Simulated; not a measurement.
# Zn3CdS4: further runs on a relaxed guess, part 3 of 3

This session takes a relaxed cell of Zn3CdS4 and sets out to compute bands, density of states and charges, tighten the relaxation and test it by its phonons.

DFT PBE, scalar-relativistic, plane waves, PAW. Earlier steps stand in the parts before.

### 4 Phonons on a q mesh

Input file input.yaml:

```yaml
crystal:
  lattice:
    - [-2.7838504373, 2.7838504373, 5.547686188]
    - [2.7838504373, -2.7838504373, 5.547686188]
    - [2.7838504373, 2.7838504373, -5.547686188]
  atoms:
    - { symbol: Zn, position: [0.75, 0.25, 0.5] }
    - { symbol: Zn, position: [0.5, 0.5, 0.0] }
    - { symbol: Zn, position: [0.25, 0.75, 0.5] }
    - { symbol: Cd, position: [0.0, 0.0, 0.0] }
    - { symbol: S, position: [0.8667222288, 0.3958382087, 0.0] }
    - { symbol: S, position: [0.6041617913, 0.6041617913, 0.4708840201] }
    - { symbol: S, position: [0.3958382087, 0.8667222288, 0.0] }
    - { symbol: S, position: [0.1332777712, 0.1332777712, 0.5291159799] }
basis:
  ecutwfc: 420
kpoints:
  mp_grid: { grid: [8, 8, 8] }
hamiltonian:
  xc: pbe
scf:
  occupations: { method: fixed }
output:
  eigenvalues: true
phonons:
  method: dfpt
  dielectric: true
  rigid_motions: translations
  eigenvectors: true
  qmesh: [2, 2, 2]
  temperatures: { t_max: 1000, t_step: 100 }
  qpath:
    path:
      - [[0.0, 0.0, 0.0], [0.0, 0.0, 0.5], [0.25, 0.25, 0.25], [0.0, 0.5, 0.0], [0.0, 0.0, 0.0], [0.5, 0.5, -0.5], [0.31295178, 0.68704822, -0.31295178]]
      - [[-0.31295178, 0.31295178, 0.31295178], [0.0, 0.0, 0.0]]
      - [[0.0, 0.0, 0.5], [-0.12590357, 0.12590357, 0.5]]
      - [[0.5, 0.5, -0.12590357], [0.5, 0.5, -0.5]]
    npoints: 8
```

On the command line:

```sh
$ dft run input.yaml --threads 4 --pin off --max-ram 8192MiB --backend cpu --events-out ev --progress --plain --runs-dir out
```

Output:

```text
Warning: phonons: the dynamical matrix that this run interpolates holds no multipole term above the dipole-dipole one, and a site of this crystal is no centre of inversion, so its interpolated transverse optical and acoustic branches and sound speeds can stay off near Gamma, and the density of states and the thermodynamics with them. What a run solves at a wave vector of phonons.qpoints, Gamma apart, where the deck admits one, is free of this, and under fd what a larger phonons.supercell samples
Warning: RAYON_NUM_THREADS=4 ignored (pool sized by the plan → 4); use --threads N
Engine: dft, x86_64-unknown-linux-gnu
Pseudopotentials: kind: paw
Pseudopotential: Zn, paw, valence charge 12, recommended cutoff 420 eV (normal), Zn.paw
Pseudopotential: Cd, paw, valence charge 20, recommended cutoff 420 eV (normal), Cd.paw
Pseudopotential: S, paw, valence charge 6, recommended cutoff 420 eV (normal), S.paw
Functional definition: PBE
  parameter kappa = 0.804
  parameter beta = 0.06672455060314922
  exchange = pbe_x(kappa = kappa, mu = beta*pi^2/3)
  correlation = pbe_c(beta = beta)
Crystal: 8 atoms, lattice volume = 171.974 Å³
Basis set: ecut = 420 eV, 3411 PW (Γ), exchange–correlation on 96×96×96 points (8 copies of the dense FFT grid, shifted against one another)
Bands: 48, of which v1, the nominal top of the filled ones, is band 40 counted from 1 (39 counted from 0)
Symmetry: 8 space group operations
k-points: 260 of 512 (irreducible under 1 space group operation, time reversal used)
Non-local potential: Zn, projectors of the file, l = 0: 2, l = 1: 2, l = 2: 3, l = 3: 1
Non-local potential: Cd, projectors of the file, l = 0: 3, l = 1: 2, l = 2: 2, l = 3: 1
Non-local potential: S, projectors of the file, l = 0: 2, l = 1: 2, l = 2: 2
PAW form: soft (Blöchl's): semilocal exchange-correlation on the pseudo side does not see the compensation charge
PAW one-centre angular grid: Zn, 590 points (default); XC on 64 Gauss nodes
PAW one-centre angular grid: Cd, 590 points (default); XC on 64 Gauss nodes
PAW one-centre angular grid: S, 110 points (default); XC on 64 Gauss nodes
Initial density: superposition of atomic densities (neutral atoms: chi_scale 0, normalization atom), corrected by the library's trained network
Initial wavefunctions: pseudopotential atomic-orbital guess
Functional: x = pbe(κ = 0.804, μ = 0.2195149727645171), c = pbe(β = 0.06672455060314922)
SCF iter   1: F=—  HF=-21825.954041 eV  |F-HF|=—  |Δ(HF+E_count)|=         —  Δρ=6.51e-4  dr2=1.09e-3  ethr=1.77e-3  ⟨swp⟩=5.0  Hψ=39446  notcnv=0  defer=1295
preconditioner: auto → Resta (q_TF=auto, 2.402 Å⁻¹)  ε∞=6.2  [insulator: Δε(μ)=1.672 eV  Ē_g=10.556 eV  n_scr=36 (ndim 8)  ℏωp=24.0 eV  f_vac=0.057  ε∞_Penn≈6.2]
SCF iter   2: F=—  HF=-21825.956254 eV  |F-HF|=—  |Δ(HF+E_count)|=   2.21e-3  Δρ=4.21e-4  dr2=2.87e-4  ethr=1.36e-6  ⟨swp⟩=3.2  Hψ=31283  notcnv=0  defer=1556
SCF iter   3: F=—  HF=-21825.956388 eV  |F-HF|=—  |Δ(HF+E_count)|=   1.34e-4  Δρ=2.20e-4  dr2=5.73e-5  ethr=3.59e-7  ⟨swp⟩=2.0  Hψ=20527  notcnv=0  defer=1542
SCF iter   4: F=—  HF=-21825.956381 eV  |F-HF|=—  |Δ(HF+E_count)|=   7.27e-6  Δρ=6.74e-5  dr2=6.62e-6  ethr=7.17e-8  ⟨swp⟩=2.0  Hψ=18756  notcnv=0  defer=1159
SCF iter   5: F=—  HF=-21825.956315 eV  |F-HF|=—  |Δ(HF+E_count)|=   6.62e-5  Δρ=3.61e-5  dr2=2.53e-6  ethr=8.27e-9  ⟨swp⟩=2.1  Hψ=14577  notcnv=0  defer=951
SCF iter   6: F=—  HF=-21825.956319 eV  |F-HF|=—  |Δ(HF+E_count)|=   4.18e-6  Δρ=9.85e-6  dr2=1.67e-7  ethr=3.16e-9  ⟨swp⟩=2.0  Hψ=21096  notcnv=0  defer=959
SCF iter   7: F=—  HF=-21825.956319 eV  |F-HF|=—  |Δ(HF+E_count)|=   2.92e-7  Δρ=4.79e-6  dr2=3.01e-8  ethr=2.09e-10  ⟨swp⟩=2.0  Hψ=21876  notcnv=0  defer=963
SCF iter   8: F=—  HF=-21825.956319 eV  |F-HF|=—  |Δ(HF+E_count)|=   2.51e-8  Δρ=1.43e-6  dr2=2.24e-9  ethr=3.76e-11  ⟨swp⟩=2.0  Hψ=20865  notcnv=0  defer=965
SCF iter   9: F=—  HF=-21825.956319 eV  |F-HF|=—  |Δ(HF+E_count)|=   1.85e-9  Δρ=1.03e-6  dr2=9.96e-10  ethr=2.80e-12  ⟨swp⟩=2.0  Hψ=20187  notcnv=0  defer=965
SCF iter  10: F=-21825.956319 eV  HF=-21825.956319 eV  |F-HF|=2.55e-11  |Δ(HF+E_count)|=  4.51e-10  Δρ=2.10e-7  dr2=5.12e-11  ethr=1.00e-12  ⟨swp⟩=13.1  Hψ=86929  notcnv=0
SCF 1 converged in 10 iterations: F = -21825.956319 eV  dr2 = 5.12e-11
NSCF: frozen V_eff on 3 k-points
DFPT response loops at Γ: preconditioner auto → Resta (q_TF=auto, 2.402 Å⁻¹)  ε∞=6.0 (no band partly filled); β = 1.00, the filter's whole step (`scf.mixing.beta` (0.50) is not read by the response loops at its default; to damp them type it under 1.00, their step now; it binds the ground state too); Broyden in place of MSR1
the run's response loops start from zero, take more passes and end by a threshold: the memory limit or budget leaves too little room for the subspace of the ground state's own states beside the solves, or none could be made (phonons.method)
── the response to a field inside a basis, on 8×8×8 k-points: an SCF that follows is theirs, and a resumed run solves both again ──
Bands: 41, of which v1, the nominal top of the filled ones, is band 40 counted from 1 (39 counted from 0)
k-points: 56 of 512 (time reversal used)
Initial density: handed on by an earlier stage of this run
Initial wavefunctions: pseudopotential atomic-orbital guess (no wavefunctions were taken with the density)
Eigensolver: Dense (56 Hₖ)
SCF iter   1: F=—  HF=-21825.772075 eV  |F-HF|=—  |Δ(HF+E_count)|=         —  Δρ=4.03e-4  dr2=1.02e-4  ethr=1.00e-1
preconditioner: auto → Resta (q_TF=auto, 2.402 Å⁻¹)  ε∞=8.1  [insulator: Δε(μ)=1.816 eV  Ē_g=9.040 eV  n_scr=36 (ndim 8)  ℏωp=24.0 eV  f_vac=0.055  ε∞_Penn≈8.1]
SCF iter   2: F=—  HF=-21825.772102 eV  |F-HF|=—  |Δ(HF+E_count)|=   2.73e-5  Δρ=1.87e-4  dr2=2.54e-5  ethr=1.27e-7
SCF iter   3: F=—  HF=-21825.772115 eV  |F-HF|=—  |Δ(HF+E_count)|=   1.33e-5  Δρ=1.06e-4  dr2=8.38e-6  ethr=3.17e-8
SCF iter   4: F=—  HF=-21825.772123 eV  |F-HF|=—  |Δ(HF+E_count)|=   8.09e-6  Δρ=1.59e-5  dr2=7.66e-7  ethr=1.05e-8
SCF iter   5: F=-21825.772124 eV  HF=-21825.772124 eV  |F-HF|=7.90e-8  |Δ(HF+E_count)|=   2.52e-7  Δρ=5.20e-6  dr2=6.47e-8  ethr=9.57e-10
SCF 1 converged in 5 iterations: F = -21825.772124 eV  dr2 = 6.47e-8
DFPT response loops at Γ: preconditioner auto → Resta (q_TF=auto, 2.402 Å⁻¹)  ε∞=5.7 (no band partly filled); β = 1.00, the filter's whole step (`scf.mixing.beta` (0.50) is not read by the response loops at its default; to damp them type it under 1.00, their step now; it binds the ground state too); Broyden in place of MSR1
NSCF: frozen V_eff on 59 k-points
NSCF: frozen V_eff on 59 k-points
DFPT response loops at q = (0, 0, -0.5) (fractional): preconditioner auto → Resta (q_TF=auto, 2.402 Å⁻¹)  ε∞=6.0 (no band partly filled); β = 1.00, the filter's whole step (`scf.mixing.beta` (0.50) is not read by the response loops at its default; to damp them type it under 1.00, their step now; it binds the ground state too); Anderson in place of MSR1
DFPT response loops at q = (0, -0.5, 0) (fractional): mixed as the last ones told, above
```

It took 43 min on 4 threads of Intel Xeon Platinum 8375C at 2.90GHz (Ice Lake), shared host.

The run hit its time limit, so its numbers aren't used.

### 5 Linear response at Γ

input.yaml: that of step 4 with these lines changed.

```diff
@@ -29,10 +29 @@
   eigenvectors: true
-  qmesh: [2, 2, 2]
-  temperatures: { t_max: 1000, t_step: 100 }
-  qpath:
-    path:
-      - [[0.0, 0.0, 0.0], [0.0, 0.0, 0.5], [0.25, 0.25, 0.25], [0.0, 0.5, 0.0], [0.0, 0.0, 0.0], [0.5, 0.5, -0.5], [0.31295178, 0.68704822, -0.31295178]]
-      - [[-0.31295178, 0.31295178, 0.31295178], [0.0, 0.0, 0.0]]
-      - [[0.0, 0.0, 0.5], [-0.12590357, 0.12590357, 0.5]]
-      - [[0.5, 0.5, -0.12590357], [0.5, 0.5, -0.5]]
-    npoints: 8
```

On the command line:

```sh
$ dft run input.yaml --threads 4 --pin off --max-ram 8192MiB --backend cpu --events-out ev --progress --plain --runs-dir out
```

Output:

```text
Warning: RAYON_NUM_THREADS=4 ignored (pool sized by the plan → 4); use --threads N
Engine: dft, x86_64-unknown-linux-gnu
Pseudopotentials: kind: paw
Pseudopotential: Zn, paw, valence charge 12, recommended cutoff 420 eV (normal), Zn.paw
Pseudopotential: Cd, paw, valence charge 20, recommended cutoff 420 eV (normal), Cd.paw
Pseudopotential: S, paw, valence charge 6, recommended cutoff 420 eV (normal), S.paw
Functional definition: PBE
  parameter kappa = 0.804
  parameter beta = 0.06672455060314922
  exchange = pbe_x(kappa = kappa, mu = beta*pi^2/3)
  correlation = pbe_c(beta = beta)
Crystal: 8 atoms, lattice volume = 171.974 Å³
Basis set: ecut = 420 eV, 3411 PW (Γ), exchange–correlation on 96×96×96 points (8 copies of the dense FFT grid, shifted against one another)
Bands: 48, of which v1, the nominal top of the filled ones, is band 40 counted from 1 (39 counted from 0)
Symmetry: 8 space group operations
k-points: 260 of 512 (irreducible under 1 space group operation, time reversal used)
Non-local potential: Zn, projectors of the file, l = 0: 2, l = 1: 2, l = 2: 3, l = 3: 1
Non-local potential: Cd, projectors of the file, l = 0: 3, l = 1: 2, l = 2: 2, l = 3: 1
Non-local potential: S, projectors of the file, l = 0: 2, l = 1: 2, l = 2: 2
PAW form: soft (Blöchl's): semilocal exchange-correlation on the pseudo side does not see the compensation charge
PAW one-centre angular grid: Zn, 590 points (default); XC on 64 Gauss nodes
PAW one-centre angular grid: Cd, 590 points (default); XC on 64 Gauss nodes
PAW one-centre angular grid: S, 110 points (default); XC on 64 Gauss nodes
Initial density: superposition of atomic densities (neutral atoms: chi_scale 0, normalization atom), corrected by the library's trained network
Initial wavefunctions: pseudopotential atomic-orbital guess
Functional: x = pbe(κ = 0.804, μ = 0.2195149727645171), c = pbe(β = 0.06672455060314922)
SCF iter   1: F=—  HF=-21825.954041 eV  |F-HF|=—  |Δ(HF+E_count)|=         —  Δρ=6.51e-4  dr2=1.09e-3  ethr=1.77e-3  ⟨swp⟩=5.0  Hψ=39446  notcnv=0  defer=1295
preconditioner: auto → Resta (q_TF=auto, 2.402 Å⁻¹)  ε∞=6.2  [insulator: Δε(μ)=1.672 eV  Ē_g=10.556 eV  n_scr=36 (ndim 8)  ℏωp=24.0 eV  f_vac=0.057  ε∞_Penn≈6.2]
SCF iter   2: F=—  HF=-21825.956254 eV  |F-HF|=—  |Δ(HF+E_count)|=   2.21e-3  Δρ=4.21e-4  dr2=2.87e-4  ethr=1.36e-6  ⟨swp⟩=3.2  Hψ=31283  notcnv=0  defer=1556
SCF iter   3: F=—  HF=-21825.956388 eV  |F-HF|=—  |Δ(HF+E_count)|=   1.34e-4  Δρ=2.20e-4  dr2=5.73e-5  ethr=3.59e-7  ⟨swp⟩=2.0  Hψ=20527  notcnv=0  defer=1542
SCF iter   4: F=—  HF=-21825.956381 eV  |F-HF|=—  |Δ(HF+E_count)|=   7.27e-6  Δρ=6.74e-5  dr2=6.62e-6  ethr=7.17e-8  ⟨swp⟩=2.0  Hψ=18756  notcnv=0  defer=1159
SCF iter   5: F=—  HF=-21825.956315 eV  |F-HF|=—  |Δ(HF+E_count)|=   6.62e-5  Δρ=3.61e-5  dr2=2.53e-6  ethr=8.27e-9  ⟨swp⟩=2.1  Hψ=14577  notcnv=0  defer=951
SCF iter   6: F=—  HF=-21825.956319 eV  |F-HF|=—  |Δ(HF+E_count)|=   4.18e-6  Δρ=9.85e-6  dr2=1.67e-7  ethr=3.16e-9  ⟨swp⟩=2.0  Hψ=21096  notcnv=0  defer=959
SCF iter   7: F=—  HF=-21825.956319 eV  |F-HF|=—  |Δ(HF+E_count)|=   2.92e-7  Δρ=4.79e-6  dr2=3.01e-8  ethr=2.09e-10  ⟨swp⟩=2.0  Hψ=21876  notcnv=0  defer=963
SCF iter   8: F=—  HF=-21825.956319 eV  |F-HF|=—  |Δ(HF+E_count)|=   2.51e-8  Δρ=1.43e-6  dr2=2.24e-9  ethr=3.76e-11  ⟨swp⟩=2.0  Hψ=20865  notcnv=0  defer=965
SCF iter   9: F=—  HF=-21825.956319 eV  |F-HF|=—  |Δ(HF+E_count)|=   1.85e-9  Δρ=1.03e-6  dr2=9.96e-10  ethr=2.80e-12  ⟨swp⟩=2.0  Hψ=20187  notcnv=0  defer=965
SCF iter  10: F=-21825.956319 eV  HF=-21825.956319 eV  |F-HF|=2.55e-11  |Δ(HF+E_count)|=  4.51e-10  Δρ=2.10e-7  dr2=5.12e-11  ethr=1.00e-12  ⟨swp⟩=13.1  Hψ=86929  notcnv=0
SCF 1 converged in 10 iterations: F = -21825.956319 eV  dr2 = 5.12e-11
NSCF: frozen V_eff on 3 k-points
DFPT response loops at Γ: preconditioner auto → Resta (q_TF=auto, 2.402 Å⁻¹)  ε∞=6.0 (no band partly filled); β = 1.00, the filter's whole step (`scf.mixing.beta` (0.50) is not read by the response loops at its default; to damp them type it under 1.00, their step now; it binds the ground state too); Broyden in place of MSR1
the run's response loops start from zero, take more passes and end by a threshold: the memory limit or budget leaves too little room for the subspace of the ground state's own states beside the solves, or none could be made (phonons.method)
```

It took 14 min on 4 threads of Intel Xeon Platinum 8375C at 2.90GHz (Ice Lake), shared host.

The run hit its time limit, so its numbers aren't used.

### 6 Summary of results

This closing draws on all 3 parts.

| quantity | value |
| --- | --- |
| gap | 1.68 eV, direct on the path |
| Bader charges | Zn +0.89, Cd +0.85, S -0.88 e |

The gap is 1.68 eV, with the valence top at Γ and the conduction bottom at Γ on the path. Of the projected weight, the top eV of the valence band is S 3p (91 %), and the lowest eV of the conduction band Zn 4s (39 %) and S 3s (25 %). Bader charges reach 0.9 e, yet ELF peaks on the S–Zn line (0.89): the bond is polar, with a covalent part.
